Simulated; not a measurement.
# Na3Se: one candidate structure, part 2 of 4

Where does Na3Se go from the start given, A15 type (Pm-3n, No. 223)?

DFT PBE, scalar-relativistic, plane waves, PAW.

## 3. The relaxation

input.yaml reads:

```yaml
crystal:
  lattice:
    - [5.6769581347, 0.0, 0.0]
    - [0.0, 5.6769581347, 0.0]
    - [0.0, 0.0, 5.6769581347]
  atoms:
    - { symbol: Na, position: [0.0, 0.5, 0.25] }
    - { symbol: Na, position: [0.0, 0.5, 0.75] }
    - { symbol: Na, position: [0.25, 0.0, 0.5] }
    - { symbol: Na, position: [0.75, 0.0, 0.5] }
    - { symbol: Na, position: [0.5, 0.75, 0.0] }
    - { symbol: Na, position: [0.5, 0.25, 0.0] }
    - { symbol: Se, position: [0.0, 0.0, 0.0] }
    - { symbol: Se, position: [0.5, 0.5, 0.5] }
basis:
  ecutwfc: 420
kpoints:
  mp_grid: { grid: [8, 8, 8] }
hamiltonian:
  xc: pbe
scf:
  occupations: { method: gaussian, width: 0.1 }
output:
  forces: true
  stress: true
  eigenvalues: true
relax:
  adjacent_minimum: "off"
  f_tol: 0.01
  max_steps: 80
  cell: { stress_tol: 0.05 }
```

Run with:

```sh
$ dft run input.yaml --threads 1 --pin off --max-ram 2560MiB --backend cpu --events-out ev --progress --plain --runs-dir out
```

Output:

```text
Warning: RAYON_NUM_THREADS=1 ignored (pool sized by the plan → 1); use --threads N
Engine: dft, aarch64-unknown-linux-gnu
Pseudopotentials: kind: paw
Pseudopotential: Na, paw, valence charge 9, recommended cutoff 420 eV (normal), Na.paw
Pseudopotential: Se, paw, valence charge 16, recommended cutoff 420 eV (normal), Se.paw
Functional definition: PBE
  parameter kappa = 0.804
  parameter beta = 0.06672455060314922
  exchange = pbe_x(kappa = kappa, mu = beta*pi^2/3)
  correlation = pbe_c(beta = beta)
Crystal: 8 atoms, lattice volume = 182.956 Å³
Basis set: ecut = 420 eV, 3575 PW (Γ), exchange–correlation on 80×80×80 points (8 copies of the dense FFT grid, shifted against one another)
Bands: 52, of which v1, the nominal top of the filled ones, is band 43 counted from 1 (42 counted from 0)
Symmetry: 48 space group operations
Space group: Pm-3n (ITA 223), of the structure as read, at distance tolerance 5.7e-5 Å
k-points: 35 of 512
Non-local potential: Na, projectors of the file, l = 0: 3, l = 1: 2, l = 2: 1
Non-local potential: Se, projectors of the file, l = 0: 2, l = 1: 2, l = 2: 3, l = 3: 1
PAW form: soft (Blöchl's): semilocal exchange-correlation on the pseudo side does not see the compensation charge
PAW one-centre angular grid: Na, 110 points (default); XC on 64 Gauss nodes
PAW one-centre angular grid: Se, 590 points (default); XC on 64 Gauss nodes
Initial density: superposition of atomic densities (neutral atoms: chi_scale 0, normalization atom), corrected by the library's trained network
Initial wavefunctions: pseudopotential atomic-orbital guess
Functional: x = pbe(κ = 0.804, μ = 0.2195149727645171), c = pbe(β = 0.06672455060314922)
SCF iter   1: F=—  HF=-19860.505376 eV  |F-HF|=—  |Δ(HF+E_count)|=         —  Δρ=1.74e-3  dr2=4.53e-3  ethr=1.77e-3  ⟨swp⟩=8.7  Hψ=6970  notcnv=0  defer=1
preconditioner: auto → Kerker (q_TF=auto, 2.406 Å⁻¹)  [metal: Δε(μ)=0.013 eV  Ē_g=5.965 eV  σ=0.100 eV  W_gap=0.07  n_scr=32 (ndim 8)  ℏωp=10.3 eV  f_vac=0.000  D(μ)=3.68/eV (n_scr^D=18)]
SCF iter   2: F=—  HF=-19860.503673 eV  |F-HF|=—  |Δ(HF+E_count)|=   1.70e-3  Δρ=9.75e-4  dr2=1.51e-3  ethr=5.27e-6  ⟨swp⟩=2.1  Hψ=3560  notcnv=0
SCF iter   3: F=—  HF=-19860.504609 eV  |F-HF|=—  |Δ(HF+E_count)|=   9.36e-4  Δρ=5.29e-4  dr2=5.36e-4  ethr=1.76e-6  ⟨swp⟩=2.9  Hψ=2644  notcnv=0
SCF iter   4: F=—  HF=-19860.505039 eV  |F-HF|=—  |Δ(HF+E_count)|=   4.30e-4  Δρ=1.37e-4  dr2=5.52e-5  ethr=6.24e-7  ⟨swp⟩=2.0  Hψ=1966  notcnv=0
SCF iter   5: F=—  HF=-19860.504882 eV  |F-HF|=—  |Δ(HF+E_count)|=   1.58e-4  Δρ=4.36e-5  dr2=3.66e-6  ethr=6.42e-8  ⟨swp⟩=2.0  Hψ=2026  notcnv=0
SCF iter   6: F=—  HF=-19860.504884 eV  |F-HF|=—  |Δ(HF+E_count)|=   2.21e-6  Δρ=2.43e-5  dr2=6.83e-7  ethr=4.25e-9  ⟨swp⟩=2.0  Hψ=3226  notcnv=0
SCF iter   7: F=—  HF=-19860.504884 eV  |F-HF|=—  |Δ(HF+E_count)|=   3.77e-7  Δρ=7.77e-6  dr2=2.15e-7  ethr=7.94e-10  ⟨swp⟩=2.0  Hψ=3059  notcnv=0
SCF iter   8: F=-19860.504884 eV  HF=-19860.504884 eV  |F-HF|=1.25e-8  |Δ(HF+E_count)|=   1.70e-8  Δρ=2.77e-6  dr2=1.04e-8  ethr=1.16e-10  ⟨swp⟩=8.4  Hψ=6593  notcnv=0
SCF 1 converged in 8 iterations: F = -19860.504884 eV  dr2 = 1.04e-8
relax step   1: F+E_penalty+E_count = -19860.50488353 eV  Δ(F+E_penalty+E_count) = +0.000e0 eV  max|allowed force component| = 2.132e-17 eV/Å  Δτ_max = 0.0000 Å  P = +3.601 GPa  Ω = 182.956 Å³  (8 SCF iters, dr2 threshold 1.00e-7 eV, accepted)
Crystal: 8 atoms, lattice volume = 200.970 Å³
Basis set: ecut = 420 eV, 3887 PW (Γ), exchange–correlation on 80×80×80 points (8 copies of the dense FFT grid, shifted against one another)
Initial density: handed on by an earlier stage of this run
Initial wavefunctions: those handed on with the density
iter 1 solved again at ethr=1.48e-4 eV; its pass at ethr=3.10e-3 eV (dr2=1.27e-1 eV) is discarded
SCF iter   1: F=—  HF=-19860.799529 eV  |F-HF|=—  |Δ(HF+E_count)|=         —  Δρ=5.33e-3  dr2=1.27e-1  ethr=1.48e-4  ⟨swp⟩=1.9  Hψ=8232  notcnv=0
preconditioner: auto → Kerker (q_TF=auto, 2.368 Å⁻¹)  [metal: Δε(μ)=0.009 eV  Ē_g=5.703 eV  σ=0.100 eV  W_gap=0.05  n_scr=32 (ndim 8)  ℏωp=9.8 eV  f_vac=0.000  D(μ)=3.53/eV (n_scr^D=18)]
SCF iter   2: F=—  HF=-19860.770320 eV  |F-HF|=—  |Δ(HF+E_count)|=   2.92e-2  Δρ=2.38e-3  dr2=3.26e-2  ethr=1.48e-4  ⟨swp⟩=2.1  Hψ=2062  notcnv=0
SCF iter   3: F=—  HF=-19860.759595 eV  |F-HF|=—  |Δ(HF+E_count)|=   1.07e-2  Δρ=9.07e-4  dr2=3.80e-3  ethr=3.80e-5  ⟨swp⟩=2.0  Hψ=3131  notcnv=0
SCF iter   4: F=—  HF=-19860.757969 eV  |F-HF|=—  |Δ(HF+E_count)|=   1.63e-3  Δρ=5.85e-4  dr2=6.93e-4  ethr=4.42e-6  ⟨swp⟩=2.0  Hψ=3123  notcnv=0
SCF iter   5: F=—  HF=-19860.757784 eV  |F-HF|=—  |Δ(HF+E_count)|=   1.85e-4  Δρ=1.67e-4  dr2=7.23e-5  ethr=8.05e-7  ⟨swp⟩=2.0  Hψ=3191  notcnv=0
SCF iter   6: F=—  HF=-19860.757769 eV  |F-HF|=—  |Δ(HF+E_count)|=   1.47e-5  Δρ=5.99e-5  dr2=8.27e-6  ethr=8.40e-8  ⟨swp⟩=2.6  Hψ=3363  notcnv=0
SCF iter   7: F=-19860.757769 eV  HF=-19860.757769 eV  |F-HF|=1.57e-7  |Δ(HF+E_count)|=   4.29e-8  Δρ=1.25e-5  dr2=5.37e-7  ethr=9.30e-10  ⟨swp⟩=5.8  Hψ=9390  notcnv=0
SCF 2 converged in 7 iterations: F = -19860.757769 eV  dr2 = 5.37e-7
relax step   2: F+E_penalty+E_count = -19860.75776890 eV  Δ(F+E_penalty+E_count) = -2.529e-1 eV  max|allowed force component| = 2.210e-17 eV/Å  Δτ_max = 0.0000 Å  P = +1.083 GPa  Ω = 200.970 Å³  energy of the carried Pulay correction = -4.392e-4 eV  (7 SCF iters, dr2 threshold 8.00e-7 eV, accepted)
Crystal: 8 atoms, lattice volume = 209.846 Å³
Basis set: ecut = 420 eV, 4067 PW (Γ), exchange–correlation on 80×80×80 points (8 copies of the dense FFT grid, shifted against one another)
iter 1 solved again at ethr=3.43e-5 eV; its pass at ethr=3.10e-3 eV (dr2=2.95e-2 eV) is discarded
SCF iter   1: F=—  HF=-19860.800866 eV  |F-HF|=—  |Δ(HF+E_count)|=         —  Δρ=2.47e-3  dr2=2.95e-2  ethr=3.43e-5  ⟨swp⟩=1.9  Hψ=8486  notcnv=0
preconditioner: auto → Kerker (q_TF=auto, 2.351 Å⁻¹)  [metal: Δε(μ)=0.010 eV  Ē_g=5.485 eV  σ=0.100 eV  W_gap=0.06  n_scr=32 (ndim 8)  ℏωp=9.6 eV  f_vac=0.000  D(μ)=3.46/eV (n_scr^D=18)]
SCF iter   2: F=—  HF=-19860.794118 eV  |F-HF|=—  |Δ(HF+E_count)|=   6.75e-3  Δρ=1.09e-3  dr2=7.47e-3  ethr=3.43e-5  ⟨swp⟩=2.0  Hψ=1964  notcnv=0
SCF iter   3: F=—  HF=-19860.791714 eV  |F-HF|=—  |Δ(HF+E_count)|=   2.40e-3  Δρ=3.93e-4  dr2=6.92e-4  ethr=8.68e-6  ⟨swp⟩=2.0  Hψ=3120  notcnv=0
SCF iter   4: F=—  HF=-19860.791616 eV  |F-HF|=—  |Δ(HF+E_count)|=   9.87e-5  Δρ=2.54e-4  dr2=1.47e-4  ethr=8.05e-7  ⟨swp⟩=2.0  Hψ=3130  notcnv=0
SCF iter   5: F=—  HF=-19860.791578 eV  |F-HF|=—  |Δ(HF+E_count)|=   3.80e-5  Δρ=7.12e-5  dr2=1.40e-5  ethr=1.71e-7  ⟨swp⟩=1.8  Hψ=2049  notcnv=0
SCF iter   6: F=—  HF=-19860.791576 eV  |F-HF|=—  |Δ(HF+E_count)|=   1.76e-6  Δρ=2.54e-5  dr2=1.48e-6  ethr=1.63e-8  ⟨swp⟩=2.4  Hψ=3341  notcnv=0
SCF iter   7: F=-19860.791576 eV  HF=-19860.791576 eV  |F-HF|=1.65e-8  |Δ(HF+E_count)|=   1.72e-7  Δρ=5.63e-6  dr2=1.13e-7  ethr=9.30e-10  ⟨swp⟩=6.8  Hψ=8129  notcnv=0
SCF 3 converged in 7 iterations: F = -19860.791576 eV  dr2 = 1.13e-7
relax step   3: F+E_penalty+E_count = -19860.79157604 eV  Δ(F+E_penalty+E_count) = -3.381e-2 eV  max|allowed force component| = 2.776e-17 eV/Å  Δτ_max = 0.0000 Å  P = +0.174 GPa  Ω = 209.846 Å³  energy of the carried Pulay correction = -6.409e-4 eV  (7 SCF iters, dr2 threshold 8.00e-7 eV, accepted)
Crystal: 8 atoms, lattice volume = 211.634 Å³
Basis set: ecut = 420 eV, 4139 PW (Γ), exchange–correlation on 80×80×80 points (8 copies of the dense FFT grid, shifted against one another)
iter 1 solved again at ethr=1.30e-6 eV; its pass at ethr=3.10e-3 eV (dr2=1.12e-3 eV) is discarded
SCF iter   1: F=—  HF=-19860.792688 eV  |F-HF|=—  |Δ(HF+E_count)|=         —  Δρ=4.84e-4  dr2=1.15e-3  ethr=1.30e-6  ⟨swp⟩=2.0  Hψ=7616  notcnv=0
preconditioner: auto → Kerker (q_TF=auto, 2.348 Å⁻¹)  [metal: Δε(μ)=0.020 eV  Ē_g=5.415 eV  σ=0.100 eV  W_gap=0.11  n_scr=32 (ndim 8)  ℏωp=9.6 eV  f_vac=0.000  D(μ)=3.52/eV (n_scr^D=18)]
SCF iter   2: F=—  HF=-19860.792430 eV  |F-HF|=—  |Δ(HF+E_count)|=   2.58e-4  Δρ=2.17e-4  dr2=2.96e-4  ethr=1.30e-6  ⟨swp⟩=2.0  Hψ=1966  notcnv=0
SCF iter   3: F=—  HF=-19860.792339 eV  |F-HF|=—  |Δ(HF+E_count)|=   9.17e-5  Δρ=7.56e-5  dr2=2.01e-5  ethr=3.44e-7  ⟨swp⟩=2.0  Hψ=3122  notcnv=0
SCF iter   4: F=—  HF=-19860.792561 eV  |F-HF|=—  |Δ(HF+E_count)|=   2.23e-4  Δρ=4.32e-5  dr2=4.94e-6  ethr=2.34e-8  ⟨swp⟩=2.0  Hψ=3122  notcnv=0
SCF iter   5: F=—  HF=-19860.792560 eV  |F-HF|=—  |Δ(HF+E_count)|=   1.29e-6  Δρ=1.28e-5  dr2=5.33e-7  ethr=5.74e-9  ⟨swp⟩=2.0  Hψ=3126  notcnv=0
SCF iter   6: F=-19860.792560 eV  HF=-19860.792560 eV  |F-HF|=4.36e-9  |Δ(HF+E_count)|=   4.98e-8  Δρ=4.44e-6  dr2=4.82e-8  ethr=8.79e-11  ⟨swp⟩=3.1  Hψ=8445  notcnv=0
SCF 4 converged in 6 iterations: F = -19860.792560 eV  dr2 = 4.82e-8
relax step   4: F+E_penalty+E_count = -19860.79255986 eV  Δ(F+E_penalty+E_count) = -9.838e-4 eV  max|allowed force component| = 3.932e-17 eV/Å  Δτ_max = 0.0000 Å  P = +0.011 GPa  Ω = 211.634 Å³  energy of the carried Pulay correction = -6.804e-4 eV  (6 SCF iters, dr2 threshold 7.56e-8 eV, accepted)
Initial wavefunctions: pseudopotential atomic-orbital guess (no wavefunctions were taken with the density)
iter 1 solved again at ethr=3.54e-7 eV; its pass at ethr=3.10e-3 eV (dr2=3.04e-4 eV) is discarded
SCF iter   1: F=—  HF=-19860.758140 eV  |F-HF|=—  |Δ(HF+E_count)|=         —  Δρ=1.02e-3  dr2=5.81e-5  ethr=3.54e-7  ⟨swp⟩=2.9  Hψ=10689  notcnv=0
preconditioner: auto → Kerker (q_TF=auto, 2.348 Å⁻¹)  [metal: Δε(μ)=0.021 eV  Ē_g=5.408 eV  σ=0.100 eV  W_gap=0.11  n_scr=32 (ndim 8)  ℏωp=9.6 eV  f_vac=0.000  D(μ)=3.55/eV (n_scr^D=18)]
SCF iter   2: F=—  HF=-19860.785463 eV  |F-HF|=—  |Δ(HF+E_count)|=   2.73e-2  Δρ=5.17e-4  dr2=1.43e-5  ethr=6.76e-8  ⟨swp⟩=2.0  Hψ=2795  notcnv=0
SCF iter   3: F=—  HF=-19860.793214 eV  |F-HF|=—  |Δ(HF+E_count)|=   7.75e-3  Δρ=1.24e-4  dr2=9.64e-7  ethr=1.66e-8  ⟨swp⟩=2.0  Hψ=3342  notcnv=0
SCF iter   4: F=—  HF=-19860.793663 eV  |F-HF|=—  |Δ(HF+E_count)|=   4.49e-4  Δρ=1.14e-5  dr2=8.64e-8  ethr=1.12e-9  ⟨swp⟩=2.0  Hψ=3342  notcnv=0
SCF iter   5: F=—  HF=-19860.793666 eV  |F-HF|=—  |Δ(HF+E_count)|=   2.68e-6  Δρ=4.42e-6  dr2=6.75e-8  ethr=1.00e-10  ⟨swp⟩=2.0  Hψ=3129  notcnv=0
SCF iter   6: F=—  HF=-19860.793666 eV  |F-HF|=—  |Δ(HF+E_count)|=   1.47e-8  Δρ=1.11e-6  dr2=4.36e-9  ethr=7.85e-11  ⟨swp⟩=2.0  Hψ=2131  notcnv=0
SCF iter   7: F=—  HF=-19860.793666 eV  |F-HF|=—  |Δ(HF+E_count)|=   1.21e-9  Δρ=4.15e-7  dr2=5.46e-10  ethr=5.07e-12  ⟨swp⟩=2.0  Hψ=2057  notcnv=0
SCF iter   8: F=—  HF=-19860.793666 eV  |F-HF|=—  |Δ(HF+E_count)|=  4.37e-11  Δρ=2.01e-7  dr2=1.48e-10  ethr=1.00e-12  ⟨swp⟩=4.6  Hψ=6804  notcnv=0
SCF iter   9: F=-19860.793666 eV  HF=-19860.793666 eV  |F-HF|=3.64e-12  |Δ(HF+E_count)|=  2.18e-11  Δρ=4.60e-8  dr2=1.23e-11  ethr=1.00e-12  ⟨swp⟩=3.9  Hψ=5119  notcnv=0
SCF 5 converged in 9 iterations: F = -19860.793666 eV  dr2 = 1.23e-11
relax step   5: F+E_penalty+E_count = -19860.79366588 eV  Δ(F+E_penalty+E_count) = -1.106e-3 eV  max|allowed force component| = 3.236e-17 eV/Å  Δτ_max = 0.0000 Å  P = +0.028 GPa  Ω = 211.634 Å³  stress off target by 2.82e-2 GPa  SCF on the basis re-selected at this cell (its energy is not comparable with the rows above)  (9 SCF iters)
basis re-selected at this cell: Δ(F+E_penalty+E_count) = -1.106e-3 eV, ΔP = +0.018 GPa vs the last step (what re-selecting the basis moved, of the pressure what is left beyond the Pulay correction that the steps carried, after the strain that the cell walked since its last selection, with what the two solves' SCF thresholds leave and, on support functions, any second-order correction that the steps lacked; it is no measure of the basis error at this ecutwfc). This SCF's stress stands 2.82e-2 GPa from its target on what of the cell is left free (relax.cell.stress_tol is 5.00e-2 GPa) and its largest allowed force component is 3.24e-17 eV/Å (relax.f_tol is 1.00e-2 eV/Å): within both
SCF converged after 9 iterations
Free energy (F): -19860.793666 eV
Harris-Foulkes:  -19860.793666 eV  (|F-HF|=3.64e-12)
Internal energy: -19860.775933 eV  (E = F + TS)
E sigma→0 (E₀):  -19860.784800 eV
Entropy (-TS):   -0.017732 eV (-2.217 meV/atom)
Fermi energy:    5.059068 eV
--- Per-component energies (eV) ---
  E_band       = -2182.846298
  E_kinetic    = 959.325188
  E_local      = -13213.988631  (includes V_loc(G=0)·N_el)
  E_nonlocal   = -500.050771
  E_hartree    = 5435.044513
  E_xc         = -441.908910
  E_vxc        = -496.379613  (∫ρ·V_xc dr)
  E_paw        = -5401.668345  (= ΣΔE_a)
  E_vpaw       = 198.159685  (= ΣTr[D̂ρ^β])
  E_aug_tail   = -0.001354  (compensation charges beyond the density's cutoff)
  E_ewald      = -6697.527625
  E_smearing   = -0.017732  (= −TS)
  E_closure    = -0.000000  (closes the sum)
  Σ components = -19860.793666   (vs F -19860.793666, Δ=0.00e0)
--- Forces (eV/Å), atoms counted from 1 ---
  atom   1  Na     0.00000000     0.00000000     0.00000000
  atom   2  Na    -0.00000000    -0.00000000    -0.00000000
  atom   3  Na     0.00000000     0.00000000     0.00000000
  atom   4  Na    -0.00000000    -0.00000000    -0.00000000
  atom   5  Na     0.00000000    -0.00000000    -0.00000000
  atom   6  Na    -0.00000000     0.00000000     0.00000000
  atom   7  Se     0.00000000     0.00000000     0.00000000
  atom   8  Se    -0.00000000     0.00000000     0.00000000
  max |Σ_I F_I| component: 1.66e-17 eV/Å
--- Stress (GPa, compression-positive) ---
        0.028229      -0.000000      -0.000000
       -0.000000       0.028229      -0.000000
       -0.000000      -0.000000       0.028229
  P = ⅓ Tr σ = 0.0282 GPa (0.282 kbar)
--- Band table (eV; the first three rows and the last of 35) ---
  k-point 0: bands = ["-48.6104", "-48.6078", "-48.6078", "-48.5965", "-48.5965", "-48.5965", "-42.9077", "-42.9077", "-42.9077", "-42.9077", "-42.9074", "-42.9074", "-42.9074", "-42.9074", "-42.9074", "-42.9074", "-20.6580", "-20.6580", "-20.6452", "-20.5245", "-20.5245", "-20.5245", "-20.4991", "-20.4991", "-20.4991", "-20.4943", "-20.4943", "-20.4943", "-20.4924", "-20.4924", "-20.4924", "-20.4858", "-20.4858", "-20.4858", "-7.9541", "-7.8077", "1.4883", "1.4883", "1.4883", "2.2936", "2.2936", "2.2936", "2.7504", "4.9425", "4.9425", "8.1878", "8.1878", "8.1878", "8.3336", "8.3336", "8.3336", "8.7128"]
  k-point 1: bands = ["-48.6102", "-48.6078", "-48.6074", "-48.5969", "-48.5965", "-48.5965", "-42.9077", "-42.9077", "-42.9077", "-42.9077", "-42.9074", "-42.9074", "-42.9074", "-42.9074", "-42.9074", "-42.9074", "-20.6578", "-20.6549", "-20.6429", "-20.5243", "-20.5243", "-20.5233", "-20.5043", "-20.4995", "-20.4995", "-20.4953", "-20.4953", "-20.4943", "-20.4940", "-20.4908", "-20.4908", "-20.4862", "-20.4862", "-20.4861", "-7.9468", "-7.8115", "1.4236", "1.5186", "1.5186", "1.9621", "2.2646", "2.2646", "3.1653", "5.0069", "5.1036", "7.6734", "7.8543", "7.8543", "8.3934", "8.5433", "8.5433", "8.5943"]
  k-point 2: bands = ["-48.6097", "-48.6080", "-48.6064", "-48.5982", "-48.5965", "-48.5965", "-42.9077", "-42.9077", "-42.9077", "-42.9077", "-42.9074", "-42.9074", "-42.9074", "-42.9074", "-42.9074", "-42.9074", "-20.6571", "-20.6525", "-20.6296", "-20.5238", "-20.5238", "-20.5209", "-20.5198", "-20.5003", "-20.5003", "-20.4980", "-20.4961", "-20.4961", "-20.4931", "-20.4890", "-20.4890", "-20.4871", "-20.4870", "-20.4870", "-7.9268", "-7.8230", "1.2886", "1.5793", "1.6056", "1.6056", "2.1802", "2.1802", "3.7928", "5.1986", "5.4350", "6.9842", "7.5296", "7.5296", "8.1515", "8.5231", "8.5231", "8.5729"]
  k-point 34: bands = ["-48.6025", "-48.6025", "-48.6025", "-48.6025", "-48.6025", "-48.6025", "-42.9077", "-42.9077", "-42.9077", "-42.9077", "-42.9074", "-42.9074", "-42.9074", "-42.9074", "-42.9074", "-42.9074", "-20.5771", "-20.5771", "-20.5771", "-20.5771", "-20.5771", "-20.5771", "-20.5182", "-20.5182", "-20.4986", "-20.4986", "-20.4986", "-20.4986", "-20.4986", "-20.4986", "-20.4908", "-20.4908", "-20.4908", "-20.4908", "-7.8445", "-7.8445", "1.4318", "1.4318", "1.4318", "1.4318", "1.4318", "1.4318", "6.5259", "6.5259", "6.5259", "6.5259", "6.5259", "6.5259", "7.7352", "7.7352", "10.6292", "10.6292"]
--- Relaxed structure (4 steps of the walk, 4 accepted, 1 SCFs on fresh bases) ---
  F+E_penalty+E_count = -19860.79366588 eV   max|allowed force component| = 3.236e-17 eV/Å   (the final SCF, on the basis selected at the relaxed cell)
  cell:  # Å, volume = 211.6338 Å³
    - [5.95929651464738, 3.0493890786131237e-34, -3.851859888774472e-34]
    - [-7.2222372914521344e-34, 5.95929651464738, -1.6049416203226964e-34]
    - [-2.246918268451775e-34, -6.419766481290786e-35, 5.95929651464738]
  atoms:
    - { symbol: Na, position: [-3.3342293153410885e-34, 0.5000000000000001, 0.25000000000000006] }
    - { symbol: Na, position: [-1.7015701275429078e-34, 0.5000000000000001, 0.75] }
    - { symbol: Na, position: [0.25000000000000006, 1.9372367067340147e-34, 0.5000000000000001] }
    - { symbol: Na, position: [0.75, 3.068082897416737e-34, 0.5000000000000001] }
    - { symbol: Na, position: [0.5000000000000001, 0.75, 8.801605605216107e-35] }
    - { symbol: Na, position: [0.5000000000000001, 0.25000000000000006, -3.0722793969524724e-35] }
    - { symbol: Se, position: [7.309860454460032e-34, 4.247299266958741e-35, -4.768548682976556e-35] }
    - { symbol: Se, position: [0.5000000000000001, 0.5000000000000001, 0.5000000000000001] }
```

Wall time 2 min (1 thread of Arm Neoverse V1, shared host); peak memory 0.57 GiB.

Relaxation path:

| step | energy from step 1 (eV/cell) | largest force component (eV/Å) | pressure (GPa) | volume (Å³) |
| --- | --- | --- | --- | --- |
| 1 | 0.0000 | 0.0000 | 3.60 | 182.96 |
| 2 | -0.2529 | 0.0000 | 1.08 | 200.97 |
| 3 | -0.2867 | 0.0000 | 0.17 | 209.85 |
| 4 | -0.2877 | 0.0000 | 0.01 | 211.63 |
| 5 | -0.2888 | 0.0000 | 0.03 | 211.63 |

Step 1 is the start. Step 5 repeats the geometry before it on a plane-wave basis chosen anew for that cell, so its energy need not be comparable with the rows above.

|  | before | after | change |
| --- | --- | --- | --- |
| a (Å) | 5.677 | 5.959 | +5.0 % |
| b (Å) | 5.677 | 5.959 | +5.0 % |
| c (Å) | 5.677 | 5.959 | +5.0 % |
| volume (Å³/atom) | 22.87 | 26.45 | +15.7 % |
| shortest distance (Å) | 2.838 | 2.980 | +5.0 % |
| space group (0.01 Å) | Pm-3n | Pm-3n | same |

The run keeps the 48 symmetry operations of the start, so it could not have lowered the symmetry.

## 4. Changing settings: mp_grid.grid [12, 12, 12], chi_scale 0.3

input.yaml reads:

```yaml
crystal:
  lattice:
    - [5.9592965146, 0.0, 0.0]
    - [0.0, 5.9592965146, 0.0]
    - [0.0, 0.0, 5.9592965146]
  atoms:
    - { symbol: Na, position: [0.0, 0.5, 0.25] }
    - { symbol: Na, position: [0.0, 0.5, 0.75] }
    - { symbol: Na, position: [0.25, 0.0, 0.5] }
    - { symbol: Na, position: [0.75, 0.0, 0.5] }
    - { symbol: Na, position: [0.5, 0.75, 0.0] }
    - { symbol: Na, position: [0.5, 0.25, 0.0] }
    - { symbol: Se, position: [0.0, 0.0, 0.0] }
    - { symbol: Se, position: [0.5, 0.5, 0.5] }
basis:
  ecutwfc: 420
kpoints:
  mp_grid: { grid: [12, 12, 12] }
hamiltonian:
  xc: pbe
scf:
  occupations: { method: gaussian, width: 0.1 }
  initial_density: { chi_scale: 0.3 }
output:
  forces: true
  eigenvalues: true
  stress: true
```

Run with:

```sh
$ dft run input.yaml --threads 1 --pin off --max-ram 2560MiB --backend cpu --events-out ev --progress --plain --runs-dir out
```

Output, shortened:

```text
Warning: RAYON_NUM_THREADS=1 ignored (pool sized by the plan → 1); use --threads N
[...]
[... 4 set-up lines as earlier in the session ...]
[...]
Crystal: 8 atoms, lattice volume = 211.634 Å³
[...]
  atom   5  Na    -0.00000000    -0.00000000     0.00000000
  atom   6  Na     0.00000000     0.00000000     0.00000000
  atom   7  Se     0.00000000     0.00000000     0.00000000
  atom   8  Se     0.00000000    -0.00000000     0.00000000
[...]
--- Stress (GPa, compression-positive) ---
        0.025596       0.000000       0.000000
       -0.000000       0.025596       0.000000
        0.000000      -0.000000       0.025596
  P = ⅓ Tr σ = 0.0256 GPa (0.256 kbar)
--- Band table (eV; the first three rows and the last of 84) ---
[...]
```

Wall time 76 s (1 thread of Arm Neoverse V1, shared host); peak memory 0.78 GiB.

| run | ending | energy change | pressure (GPa) | gap (eV) | force (eV/Å) | cycles | time |
| --- | --- | --- | --- | --- | --- | --- | --- |
| step 3 | converged | 0 | 0.0 | 0.00 | 0.00 | - | 2 min |
| variant | converged | 0.0 meV/atom | 0.0 | 0.00 | 0.00 | 11 | 76 s |

Changing the k-point mesh and start hardly moves the energy: 0.0 meV/atom.

(Part 2 of 4 ends here.)
